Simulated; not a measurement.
# Cs2P3: a trial structure relaxed, part 2 of 3

Where does Cs2P3 go from the start given, Th3Ga2 type (P4/mbm, No. 127)?

DFT PBE, scalar-relativistic, plane waves, PAW. The steps go on from the part before.

**3. Rough relaxation on the coarse mesh (candidate A)**

Edit input.yaml of step 2 so:

```diff
@@ -29 +29,6 @@
   eigenvalues: true
+relax:
+  adjacent_minimum: "off"
+  f_tol: 0.04
+  max_steps: 70
+  cell: { stress_tol: 0.4 }
```

Command:

```sh
> dft run input.yaml --threads 1 --pin off --max-ram 2560MiB --backend cpu --events-out ev --progress --plain --runs-dir out
```

Output:

```text
Warning: RAYON_NUM_THREADS=1 ignored (pool sized by the plan → 1); use --threads N
Engine: dft, aarch64-unknown-linux-gnu
Pseudopotentials: kind: paw
Pseudopotential: Cs, paw, valence charge 9, recommended cutoff 420 eV (normal), Cs.paw
Pseudopotential: P, paw, valence charge 5, recommended cutoff 420 eV (normal), P.paw
Functional definition: PBE
  parameter kappa = 0.804
  parameter beta = 0.06672455060314922
  exchange = pbe_x(kappa = kappa, mu = beta*pi^2/3)
  correlation = pbe_c(beta = beta)
Crystal: 10 atoms, lattice volume = 365.521 Å³
Basis set: ecut = 420 eV, 7159 PW (Γ), exchange–correlation on 120×120×64 points (8 copies of the dense FFT grid, shifted against one another)
Bands: 43, of which v1, the nominal top of the filled ones, is band 33 counted from 1 (32 counted from 0)
Symmetry: 16 space group operations
Space group: P4/mbm (ITA 127), of the structure as read, at distance tolerance 7.1e-5 Å
k-points: 9 of 16
Non-local potential: Cs, projectors of the file, l = 0: 3, l = 1: 2, l = 2: 2, l = 3: 2
Non-local potential: P, projectors of the file, l = 0: 2, l = 1: 2, l = 2: 2
PAW form: soft (Blöchl's): semilocal exchange-correlation on the pseudo side does not see the compensation charge
PAW one-centre angular grid: Cs, 194 points (default); XC on 64 Gauss nodes
PAW one-centre angular grid: P, 110 points (default); XC on 64 Gauss nodes
Initial density: superposition of atomic densities (neutral atoms: chi_scale 0, normalization atom), corrected by the library's trained network
Initial wavefunctions: pseudopotential atomic-orbital guess
Functional: x = pbe(κ = 0.804, μ = 0.2195149727645171), c = pbe(β = 0.06672455060314922)
SCF iter   1: F=—  HF=-27203.889304 eV  |F-HF|=—  |Δ(HF+E_count)|=         —  Δρ=1.89e-2  dr2=5.69e0  ethr=1.77e-3  ⟨swp⟩=15.2  Hψ=2538  notcnv=0
preconditioner: auto → Kerker (q_TF=auto, 2.051 Å⁻¹)  [metal: Δε(μ)=0.039 eV  Ē_g=6.985 eV  σ=0.100 eV  W_gap=0.22  n_scr=50 (ndim 8)  ℏωp=14.8 eV  f_vac=0.000  D(μ)=23.33/eV (n_scr^D=240)]
SCF iter   2: F=—  HF=-27203.562171 eV  |F-HF|=—  |Δ(HF+E_count)|=   3.27e-1  Δρ=8.39e-3  dr2=1.08e0  ethr=1.77e-3  ⟨swp⟩=1.0  Hψ=459  notcnv=0  defer=1
SCF iter   3: F=—  HF=-27203.488613 eV  |F-HF|=—  |Δ(HF+E_count)|=   7.36e-2  Δρ=1.41e-3  dr2=2.69e-2  ethr=1.64e-3  ⟨swp⟩=1.0  Hψ=375  notcnv=0  defer=1
SCF iter   4: F=—  HF=-27203.494161 eV  |F-HF|=—  |Δ(HF+E_count)|=   5.55e-3  Δρ=6.34e-4  dr2=3.09e-3  ethr=4.08e-5  ⟨swp⟩=2.8  Hψ=627  notcnv=0  defer=5
SCF iter   5: F=—  HF=-27203.494449 eV  |F-HF|=—  |Δ(HF+E_count)|=   2.88e-4  Δρ=1.85e-4  dr2=4.77e-4  ethr=4.68e-6  ⟨swp⟩=2.3  Hψ=531  notcnv=0  defer=5
SCF iter   6: F=—  HF=-27203.494498 eV  |F-HF|=—  |Δ(HF+E_count)|=   4.88e-5  Δρ=6.92e-5  dr2=4.58e-5  ethr=7.22e-7  ⟨swp⟩=2.6  Hψ=681  notcnv=0  defer=5
SCF iter   7: F=—  HF=-27203.494528 eV  |F-HF|=—  |Δ(HF+E_count)|=   3.01e-5  Δρ=1.84e-5  dr2=2.95e-6  ethr=6.93e-8  ⟨swp⟩=2.1  Hψ=538  notcnv=0  defer=7
SCF iter   8: F=—  HF=-27203.494530 eV  |F-HF|=—  |Δ(HF+E_count)|=   2.32e-6  Δρ=6.49e-6  dr2=3.51e-7  ethr=4.48e-9  ⟨swp⟩=2.4  Hψ=670  notcnv=0  defer=7
SCF iter   9: F=-27203.494530 eV  HF=-27203.494530 eV  |F-HF|=4.56e-9  |Δ(HF+E_count)|=   2.07e-7  Δρ=2.34e-6  dr2=4.06e-8  ethr=1.52e-10  ⟨swp⟩=13.4  Hψ=2023  notcnv=0
SCF 1 converged in 9 iterations: F = -27203.494530 eV  dr2 = 4.06e-8
relax step   1: F+E_penalty+E_count = -27203.49453013 eV  Δ(F+E_penalty+E_count) = +0.000e0 eV  max|allowed force component| = 1.881e0 eV/Å  Δτ_max = 0.0000 Å  P = +0.964 GPa  Ω = 365.521 Å³  (9 SCF iters, dr2 threshold 1.00e-7 eV, accepted)
Crystal: 10 atoms, lattice volume = 367.527 Å³
Basis set: ecut = 420 eV, 7183 PW (Γ), exchange–correlation on 120×120×64 points (8 copies of the dense FFT grid, shifted against one another)
Initial density: handed on by an earlier stage of this run
Initial wavefunctions: those handed on with the density
SCF iter   1: F=—  HF=-27204.722571 eV  |F-HF|=—  |Δ(HF+E_count)|=         —  Δρ=1.28e-2  dr2=2.89e0  ethr=3.10e-3  ⟨swp⟩=11.8  Hψ=1784  notcnv=0
preconditioner: auto → Kerker (q_TF=auto, 2.049 Å⁻¹)  [metal: Δε(μ)=0.028 eV  Ē_g=6.833 eV  σ=0.100 eV  W_gap=0.16  n_scr=50 (ndim 8)  ℏωp=14.8 eV  f_vac=0.000  D(μ)=27.62/eV (n_scr^D=300)]
SCF iter   2: F=—  HF=-27204.547350 eV  |F-HF|=—  |Δ(HF+E_count)|=   1.75e-1  Δρ=5.18e-3  dr2=5.14e-1  ethr=3.10e-3  ⟨swp⟩=1.0  Hψ=459  notcnv=0  defer=1
SCF iter   3: F=—  HF=-27204.495458 eV  |F-HF|=—  |Δ(HF+E_count)|=   5.19e-2  Δρ=1.27e-3  dr2=2.09e-2  ethr=7.79e-4  ⟨swp⟩=2.1  Hψ=411  notcnv=0  defer=5
SCF iter   4: F=—  HF=-27204.492408 eV  |F-HF|=—  |Δ(HF+E_count)|=   3.05e-3  Δρ=5.27e-4  dr2=1.75e-3  ethr=3.17e-5  ⟨swp⟩=2.3  Hψ=662  notcnv=0  defer=5
SCF iter   5: F=—  HF=-27204.492282 eV  |F-HF|=—  |Δ(HF+E_count)|=   1.26e-4  Δρ=2.20e-4  dr2=2.44e-4  ethr=2.65e-6  ⟨swp⟩=2.6  Hψ=679  notcnv=0  defer=5
SCF iter   6: F=—  HF=-27204.492398 eV  |F-HF|=—  |Δ(HF+E_count)|=   1.16e-4  Δρ=5.35e-5  dr2=2.03e-5  ethr=3.69e-7  ⟨swp⟩=2.4  Hψ=687  notcnv=0  defer=7
SCF iter   7: F=—  HF=-27204.492406 eV  |F-HF|=—  |Δ(HF+E_count)|=   8.13e-6  Δρ=2.24e-5  dr2=3.33e-6  ethr=3.07e-8  ⟨swp⟩=2.0  Hψ=618  notcnv=0  defer=7
SCF iter   8: F=-27204.492407 eV  HF=-27204.492407 eV  |F-HF|=1.86e-7  |Δ(HF+E_count)|=   1.15e-6  Δρ=7.92e-6  dr2=2.63e-7  ethr=1.52e-9  ⟨swp⟩=12.8  Hψ=2058  notcnv=0
SCF 2 converged in 8 iterations: F = -27204.492407 eV  dr2 = 2.63e-7
relax step   2: F+E_penalty+E_count = -27204.49240732 eV  Δ(F+E_penalty+E_count) = -9.979e-1 eV  max|allowed force component| = 1.402e-1 eV/Å  Δτ_max = 0.1972 Å  P = -0.011 GPa  Ω = 367.527 Å³  energy of the carried Pulay correction = -6.121e-5 eV  (8 SCF iters, dr2 threshold 1.00e-6 eV, accepted)
Crystal: 10 atoms, lattice volume = 366.097 Å³
iter 1 solved again at ethr=1.60e-5 eV; its pass at ethr=3.10e-3 eV (dr2=1.05e-2 eV) is discarded
SCF iter   1: F=—  HF=-27204.540438 eV  |F-HF|=—  |Δ(HF+E_count)|=         —  Δρ=1.46e-3  dr2=1.04e-2  ethr=1.60e-5  ⟨swp⟩=2.1  Hψ=2341  notcnv=0
preconditioner: auto → Kerker (q_TF=auto, 2.051 Å⁻¹)  [metal: Δε(μ)=0.041 eV  Ē_g=6.863 eV  σ=0.100 eV  W_gap=0.22  n_scr=50 (ndim 8)  ℏωp=14.8 eV  f_vac=0.000  D(μ)=28.81/eV (n_scr^D=316)]
SCF iter   2: F=—  HF=-27204.538942 eV  |F-HF|=—  |Δ(HF+E_count)|=   1.50e-3  Δρ=6.89e-4  dr2=3.04e-3  ethr=1.57e-5  ⟨swp⟩=1.0  Hψ=387  notcnv=0
SCF iter   3: F=—  HF=-27204.538625 eV  |F-HF|=—  |Δ(HF+E_count)|=   3.17e-4  Δρ=1.60e-4  dr2=1.47e-4  ethr=4.61e-6  ⟨swp⟩=2.1  Hψ=596  notcnv=0
SCF iter   4: F=—  HF=-27204.538631 eV  |F-HF|=—  |Δ(HF+E_count)|=   5.75e-6  Δρ=5.80e-5  dr2=2.85e-5  ethr=2.22e-7  ⟨swp⟩=2.3  Hψ=660  notcnv=0
SCF iter   5: F=—  HF=-27204.538634 eV  |F-HF|=—  |Δ(HF+E_count)|=   2.97e-6  Δρ=1.73e-5  dr2=2.55e-6  ethr=4.31e-8  ⟨swp⟩=2.7  Hψ=666  notcnv=0
SCF iter   6: F=-27204.538634 eV  HF=-27204.538634 eV  |F-HF|=3.19e-8  |Δ(HF+E_count)|=   3.42e-7  Δρ=8.62e-6  dr2=3.55e-7  ethr=1.52e-9  ⟨swp⟩=9.3  Hψ=1885  notcnv=0
SCF 3 converged in 6 iterations: F = -27204.538634 eV  dr2 = 3.55e-7
relax step   3: F+E_penalty+E_count = -27204.53863412 eV  Δ(F+E_penalty+E_count) = -4.623e-2 eV  max|allowed force component| = 8.731e-2 eV/Å  Δτ_max = 0.0398 Å  P = -0.016 GPa  Ω = 366.097 Å³  energy of the carried Pulay correction = -1.760e-5 eV  (6 SCF iters, dr2 threshold 1.00e-6 eV, accepted)
[... from here on, the SCF cycles and remarks between the steps are left out ...]
relax step   4: F+E_penalty+E_count = -27204.69725186 eV  Δ(F+E_penalty+E_count) = -1.586e-1 eV  max|allowed force component| = 9.247e-2 eV/Å  Δτ_max = 0.1339 Å  P = -0.232 GPa  Ω = 364.363 Å³  energy of the carried Pulay correction = +3.550e-5 eV  (8 SCF iters, dr2 threshold 6.46e-7 eV, accepted)
relax step   5: F+E_penalty+E_count = -27204.94849948 eV  Δ(F+E_penalty+E_count) = -2.512e-1 eV  max|allowed force component| = 1.311e-1 eV/Å  Δτ_max = 0.0708 Å  P = -0.086 GPa  Ω = 354.815 Å³  energy of the carried Pulay correction = +3.325e-4 eV  (6 SCF iters, dr2 threshold 1.00e-6 eV, accepted)
relax step   6: F+E_penalty+E_count = -27205.29381428 eV  Δ(F+E_penalty+E_count) = -3.453e-1 eV  max|allowed force component| = 1.516e-1 eV/Å  Δτ_max = 0.0451 Å  P = -0.211 GPa  Ω = 347.525 Å³  energy of the carried Pulay correction = +5.646e-4 eV  (6 SCF iters, dr2 threshold 1.00e-6 eV, accepted)
relax step   7: F+E_penalty+E_count = -27205.58287051 eV  Δ(F+E_penalty+E_count) = -2.891e-1 eV  max|allowed force component| = 2.248e-2 eV/Å  Δτ_max = 0.0425 Å  P = -0.022 GPa  Ω = 335.593 Å³  energy of the carried Pulay correction = +9.550e-4 eV  (6 SCF iters, dr2 threshold 1.00e-6 eV, accepted)
relax step   8: F+E_penalty+E_count = -27205.72826455 eV  Δ(F+E_penalty+E_count) = -1.454e-1 eV  max|allowed force component| = 3.559e-2 eV/Å  Δτ_max = 0.0413 Å  P = +0.345 GPa  Ω = 325.192 Å³  energy of the carried Pulay correction = +1.306e-3 eV  (6 SCF iters, dr2 threshold 1.00e-6 eV, accepted)
relax step   9: F+E_penalty+E_count = -27205.80242009 eV  Δ(F+E_penalty+E_count) = -7.416e-2 eV  max|allowed force component| = 1.116e-1 eV/Å  Δτ_max = 0.0911 Å  P = +0.024 GPa  Ω = 330.012 Å³  energy of the carried Pulay correction = +1.142e-3 eV  (7 SCF iters, dr2 threshold 4.54e-7 eV, accepted)
relax step  10: F+E_penalty+E_count = -27206.21791300 eV  Δ(F+E_penalty+E_count) = -4.155e-1 eV  max|allowed force component| = 4.196e-1 eV/Å  Δτ_max = 0.1774 Å  P = -0.471 GPa  Ω = 337.046 Å³  energy of the carried Pulay correction = +9.067e-4 eV  (8 SCF iters, dr2 threshold 7.78e-7 eV, accepted)
relax step  11: F+E_penalty+E_count = -27207.16890532 eV  Δ(F+E_penalty+E_count) = -9.510e-1 eV  max|allowed force component| = 8.976e-1 eV/Å  Δτ_max = 0.1950 Å  P = -0.120 GPa  Ω = 330.777 Å³  energy of the carried Pulay correction = +1.116e-3 eV  (7 SCF iters, dr2 threshold 1.00e-6 eV, accepted)
relax step  12: F+E_penalty+E_count = -27209.03448451 eV  Δ(F+E_penalty+E_count) = -1.866e0 eV  max|allowed force component| = 1.657e0 eV/Å  Δτ_max = 0.1941 Å  P = +0.308 GPa  Ω = 329.653 Å³  energy of the carried Pulay correction = +1.154e-3 eV  (10 SCF iters, dr2 threshold 1.00e-6 eV, accepted)
relax step  13: F+E_penalty+E_count = -27211.68977493 eV  Δ(F+E_penalty+E_count) = -2.655e0 eV  max|allowed force component| = 1.395e0 eV/Å  Δτ_max = 0.1956 Å  P = +1.099 GPa  Ω = 330.168 Å³  energy of the carried Pulay correction = +1.137e-3 eV  (10 SCF iters, dr2 threshold 1.00e-6 eV, accepted)
relax step  14: F+E_penalty+E_count = -27212.76953562 eV  Δ(F+E_penalty+E_count) = -1.080e0 eV  max|allowed force component| = 3.875e0 eV/Å  Δτ_max = 0.1995 Å  P = +5.894 GPa  Ω = 335.666 Å³  energy of the carried Pulay correction = +9.526e-4 eV  (10 SCF iters, dr2 threshold 1.00e-6 eV, accepted)
relax step  15: F+E_penalty+E_count = -27213.89384857 eV  Δ(F+E_penalty+E_count) = -1.124e0 eV  max|allowed force component| = 1.802e0 eV/Å  Δτ_max = 0.1724 Å  P = -0.208 GPa  Ω = 358.017 Å³  energy of the carried Pulay correction = +2.320e-4 eV  (8 SCF iters, dr2 threshold 1.00e-6 eV, accepted)
relax step  16: F+E_penalty+E_count = -27214.38985643 eV  Δ(F+E_penalty+E_count) = -4.960e-1 eV  max|allowed force component| = 1.161e-1 eV/Å  Δτ_max = 0.0939 Å  P = +0.392 GPa  Ω = 382.846 Å³  energy of the carried Pulay correction = -5.179e-4 eV  (8 SCF iters, dr2 threshold 1.00e-6 eV, accepted)
relax step  17: F+E_penalty+E_count = -27214.42501680 eV  Δ(F+E_penalty+E_count) = -3.516e-2 eV  max|allowed force component| = 3.776e-2 eV/Å  Δτ_max = 0.0413 Å  P = +0.131 GPa  Ω = 391.166 Å³  energy of the carried Pulay correction = -7.582e-4 eV  (6 SCF iters, dr2 threshold 8.43e-7 eV, accepted)
relax step  18: F+E_penalty+E_count = -27214.45447133 eV  Δ(F+E_penalty+E_count) = -2.945e-2 eV  max|allowed force component| = 4.027e-2 eV/Å  Δτ_max = 0.0000 Å  P = +0.244 GPa  Ω = 391.166 Å³  stress off target by 2.84e-1 GPa  SCF on the basis re-selected at this cell (its energy is not comparable with the rows above)  (6 SCF iters)
relax step  19: F+E_penalty+E_count = -27214.45642312 eV  Δ(F+E_penalty+E_count) = -1.952e-3 eV  max|allowed force component| = 3.668e-2 eV/Å  Δτ_max = 0.0156 Å  P = +0.176 GPa  Ω = 391.166 Å³  (6 SCF iters, dr2 threshold 1.01e-7 eV, accepted)
iter 1 solved again at ethr=1.23e-6 eV; its pass at ethr=3.10e-3 eV (dr2=8.11e-4 eV) is discarded
SCF iter   1: F=—  HF=-27214.456195 eV  |F-HF|=—  |Δ(HF+E_count)|=         —  Δρ=3.96e-6  dr2=6.29e-8  ethr=1.23e-6  ⟨swp⟩=4.0  Hψ=3357  notcnv=0
eigensolver tolerance schedule: the retry pair's looser diagonalisation over-reported the residual by 12882.60 of it (diagonalisation noise at an unbounded share of the residual, at the tolerance the schedule requests for it); recorded, not acted on — ethr = c·dr2/N_el stays at c = 1.0e-1
preconditioner: auto → Kerker (q_TF=auto, 2.028 Å⁻¹)  [metal: Δε(μ)=0.059 eV  Ē_g=8.302 eV  σ=0.100 eV  W_gap=0.30  n_scr=54 (ndim 8)  ℏωp=14.3 eV  f_vac=0.000  D(μ)=12.15/eV (n_scr^D=86)]
SCF iter   2: F=—  HF=-27214.456423 eV  |F-HF|=—  |Δ(HF+E_count)|=   2.28e-4  Δρ=1.93e-6  dr2=2.16e-8  ethr=9.54e-11  ⟨swp⟩=5.1  Hψ=1273  notcnv=0
SCF iter   3: F=—  HF=-27214.456423 eV  |F-HF|=—  |Δ(HF+E_count)|=   1.34e-8  Δρ=1.24e-6  dr2=1.17e-8  ethr=3.28e-11  ⟨swp⟩=1.4  Hψ=391  notcnv=0
iter 4 did not close the SCF: its close was put off for the readings that it lacked (scf_convergence_deferred on its scf_iter line)
SCF iter   4: F=-27214.456423 eV  HF=-27214.456423 eV  |F-HF|=2.18e-10  |Δ(HF+E_count)|=   1.28e-8  Δρ=4.26e-7  dr2=1.33e-9  ethr=1.78e-11  ⟨swp⟩=2.0  Hψ=632  notcnv=0
iter 5 did not close the SCF: its close was put off for the readings that it lacked (scf_convergence_deferred on its scf_iter line)
SCF iter   5: F=-27214.456423 eV  HF=-27214.456423 eV  |F-HF|=2.26e-10  |Δ(HF+E_count)|=  2.51e-10  Δρ=3.09e-7  dr2=3.21e-10  ethr=2.01e-12  ⟨swp⟩=2.9  Hψ=695  notcnv=0
SCF iter   6: F=-27214.456423 eV  HF=-27214.456423 eV  |F-HF|=3.64e-12  |Δ(HF+E_count)|=  3.31e-10  Δρ=6.32e-8  dr2=1.64e-11  ethr=1.00e-12  ⟨swp⟩=8.0  Hψ=1747  notcnv=0
SCF 20 converged in 6 iterations: F = -27214.456423 eV  dr2 = 1.64e-11
relax step  20: F+E_penalty+E_count = -27214.45642313 eV  Δ(F+E_penalty+E_count) = -9.230e-9 eV  max|allowed force component| = 3.670e-2 eV/Å  Δτ_max = 0.0000 Å  P = +0.176 GPa  Ω = 391.166 Å³  stress off target by 2.85e-1 GPa  SCF on the basis re-selected at this cell (its energy is not comparable with the rows above)  (6 SCF iters)
basis re-selected at this cell: Δ(F+E_penalty+E_count) = -9.230e-9 eV, ΔP = -0.000 GPa vs the last step (what re-selecting the basis moved, of the pressure what is left beyond the Pulay correction that the steps carried, after the strain that the cell walked since its last selection, with what the two solves' SCF thresholds leave and, on support functions, any second-order correction that the steps lacked; it is no measure of the basis error at this ecutwfc). This SCF's stress stands 2.85e-1 GPa from its target on what of the cell is left free (relax.cell.stress_tol is 4.00e-1 GPa) and its largest allowed force component is 3.67e-2 eV/Å (relax.f_tol is 4.00e-2 eV/Å): within both
SCF converged after 6 iterations
Free energy (F): -27214.456423 eV
Harris-Foulkes:  -27214.456423 eV  (|F-HF|=3.64e-12)
Internal energy: -27214.395687 eV  (E = F + TS)
E sigma→0 (E₀):  -27214.426055 eV
Entropy (-TS):   -0.060736 eV (-6.074 meV/atom)
Fermi energy:    3.958626 eV
--- Per-component energies (eV) ---
  E_band       = -267.986197
  E_kinetic    = 976.468498
  E_local      = -1598.006636  (includes V_loc(G=0)·N_el)
  E_nonlocal   = 325.322252
  E_hartree    = 506.429009
  E_xc         = -1056.005361
  E_vxc        = -856.526285  (∫ρ·V_xc dr)
  E_paw        = -23682.887753  (= ΣΔE_a)
  E_vpaw       = -128.102121  (= ΣTr[D̂ρ^β])
  E_aug_tail   = 0.000014  (compensation charges beyond the density's cutoff)
  E_ewald      = -2685.715710
  E_smearing   = -0.060736  (= −TS)
  E_closure    = 0.000000  (closes the sum)
  Σ components = -27214.456423   (vs F -27214.456423, Δ=0.00e0)
--- Forces (eV/Å), atoms counted from 1 ---
  atom   1  Cs     0.00707695     0.00707695     0.00000000
  atom   2  Cs    -0.00707695     0.00707695     0.00000000
  atom   3  Cs    -0.00707695    -0.00707695     0.00000000
  atom   4  Cs     0.00707695    -0.00707695     0.00000000
  atom   5  P     -0.00000000    -0.00000000     0.00000000
  atom   6  P      0.00000000     0.00000000     0.00000000
  atom   7  P     -0.03669965    -0.03669965     0.00000000
  atom   8  P      0.03669965    -0.03669965     0.00000000
  atom   9  P      0.03669965     0.03669965     0.00000000
  atom  10  P     -0.03669965     0.03669965     0.00000000
  max |Σ_I F_I| component: 1.39e-17 eV/Å
--- Stress (GPa, compression-positive) ---
        0.121515      -0.000000       0.000000
       -0.000000       0.121515       0.000000
        0.000000       0.000000       0.285023
  P = ⅓ Tr σ = 0.1760 GPa (1.760 kbar)
--- Band table (eV; the first three rows and the last of 9) ---
  k-point 0: bands = ["-17.7857", "-17.7756", "-17.7756", "-17.7680", "-8.6238", "-8.5177", "-5.3387", "-5.0770", "-5.0770", "-4.6892", "-4.5776", "-4.5617", "-4.5617", "-4.4716", "-4.3781", "-4.1594", "-4.1378", "-4.1378", "-4.1255", "-3.5665", "-3.3385", "-3.3385", "0.8255", "0.9390", "1.0066", "1.0066", "2.2468", "2.3633", "3.1906", "3.1906", "3.7677", "3.8921", "3.8921", "4.2725", "5.2509", "5.3241", "5.6165", "5.6165", "6.6062", "6.8255", "6.8931", "6.8931", "7.7953"]
  k-point 1: bands = ["-17.7227", "-17.7137", "-17.7137", "-17.7066", "-8.4601", "-8.4185", "-5.1927", "-4.9257", "-4.9257", "-4.7914", "-4.7875", "-4.7817", "-4.7817", "-4.6061", "-4.5547", "-4.4746", "-4.4746", "-4.3934", "-4.2179", "-3.4504", "-3.2485", "-3.2485", "0.7148", "0.9943", "1.0963", "1.0963", "1.3419", "1.3816", "3.3853", "3.3853", "3.5927", "4.0061", "4.0785", "4.0785", "4.0969", "4.4679", "4.4679", "4.6411", "7.6711", "7.6711", "7.9987", "8.2960", "8.2968"]
  k-point 2: bands = ["-17.6577", "-17.6500", "-17.6500", "-17.6435", "-8.3226", "-8.2775", "-5.4376", "-5.4376", "-5.3294", "-5.2705", "-5.0352", "-4.7014", "-4.5693", "-4.5693", "-4.4574", "-4.3813", "-4.3813", "-4.3124", "-4.0347", "-3.3204", "-3.2589", "-3.2589", "0.2031", "0.7185", "1.0093", "1.0518", "1.1670", "1.1670", "2.6845", "3.0731", "3.3730", "3.3730", "3.8409", "3.8409", "4.3415", "4.3415", "4.5384", "4.6049", "7.1711", "7.1711", "7.6582", "7.6582", "7.6947"]
  k-point 8: bands = ["-17.6504", "-17.6504", "-17.6502", "-17.6502", "-8.3002", "-8.3002", "-5.4393", "-5.4393", "-5.2984", "-5.2984", "-4.8105", "-4.8105", "-4.5727", "-4.5727", "-4.5070", "-4.5070", "-4.4304", "-4.4304", "-3.5693", "-3.5693", "-3.2583", "-3.2583", "0.4591", "0.4591", "1.0349", "1.0349", "1.1615", "1.1615", "2.9547", "2.9547", "3.5615", "3.5615", "3.7177", "3.7177", "4.2639", "4.2639", "4.3034", "4.3034", "7.7482", "7.7482", "8.0180", "8.0180", "8.0710"]
--- Relaxed structure (18 steps of the walk, 18 accepted, 2 SCFs on fresh bases) ---
  F+E_penalty+E_count = -27214.45642313 eV   max|allowed force component| = 3.670e-2 eV/Å   (the final SCF, on the basis selected at the relaxed cell)
  cell:  # Å, volume = 391.1657 Å³
    - [10.003082483524656, -4.76569056665993e-34, 0.0]
    - [-2.918985472079207e-33, 10.003082483524656, 0.0]
    - [0.0, 0.0, 3.909246451272169]
  atoms:
    - { symbol: Cs, position: [0.2822057981321647, 0.7822057981321646, 0.0] }
    - { symbol: Cs, position: [0.21779420186783527, 0.2822057981321647, 0.0] }
    - { symbol: Cs, position: [0.7177942018678354, 0.21779420186783527, 0.0] }
    - { symbol: Cs, position: [0.7822057981321646, 0.7177942018678354, 0.0] }
    - { symbol: P, position: [-1.833505667456933e-18, -1.2746296083925216e-19, 0.0] }
    - { symbol: P, position: [0.5, 0.5, 0.0] }
    - { symbol: P, position: [0.06942933815508724, 0.5694293381550873, 0.5] }
    - { symbol: P, position: [0.43057066184491294, 0.06942933815508721, 0.5] }
    - { symbol: P, position: [0.9305706618449127, 0.4305706618449128, 0.5] }
    - { symbol: P, position: [0.5694293381550873, 0.9305706618449129, 0.5] }
```

Wall time 4.8 min (1 thread of Arm Neoverse V1, shared host); peak memory 0.59 GiB.

Step by step:

| step | energy from step 1 (eV/cell) | largest force component (eV/Å) | pressure (GPa) | volume (Å³) |
| --- | --- | --- | --- | --- |
| 1 | 0.0000 | 1.8812 | 0.96 | 365.52 |
| 2 | -0.9979 | 0.1402 | -0.01 | 367.53 |
| 3 | -1.0441 | 0.0873 | -0.02 | 366.10 |
| 4 | -1.2027 | 0.0925 | -0.23 | 364.36 |
| 5 | -1.4540 | 0.1311 | -0.09 | 354.81 |
| 6 | -1.7993 | 0.1516 | -0.21 | 347.53 |
| 7 | -2.0883 | 0.0225 | -0.02 | 335.59 |
| 8 | -2.2337 | 0.0356 | 0.35 | 325.19 |
| 9 | -2.3079 | 0.1116 | 0.02 | 330.01 |
| 10 | -2.7234 | 0.4196 | -0.47 | 337.05 |
| 11 | -3.6744 | 0.8976 | -0.12 | 330.78 |
| 12 | -5.5400 | 1.6568 | 0.31 | 329.65 |
| 13 | -8.1952 | 1.3953 | 1.10 | 330.17 |
| 14 | -9.2750 | 3.8754 | 5.89 | 335.67 |
| 15 | -10.3993 | 1.8020 | -0.21 | 358.02 |
| 16 | -10.8953 | 0.1161 | 0.39 | 382.85 |
| 17 | -10.9305 | 0.0378 | 0.13 | 391.17 |
| 18 | -10.9599 | 0.0403 | 0.24 | 391.17 |
| 19 | -10.9619 | 0.0367 | 0.18 | 391.17 |
| 20 | -10.9619 | 0.0367 | 0.18 | 391.17 |

Step 1 is the start. Steps 18, 20 each repeat the geometry before them on a plane-wave basis chosen anew, so the energy can jump there without any move.

|  | before | after | change |
| --- | --- | --- | --- |
| a (Å) | 8.846 | 10.003 | +13.1 % |
| b (Å) | 8.846 | 10.003 | +13.1 % |
| c (Å) | 4.671 | 3.909 | -16.3 % |
| volume (Å³/atom) | 36.55 | 39.12 | +7.0 % |
| shortest distance (Å) | 2.935 | 1.964 | -33.1 % |
| space group (0.01 Å) | P4/mbm | P4/mbm | same |

The run keeps the 16 symmetry operations of the start, so it could not have lowered the symmetry.

[end of part 2 of 3]
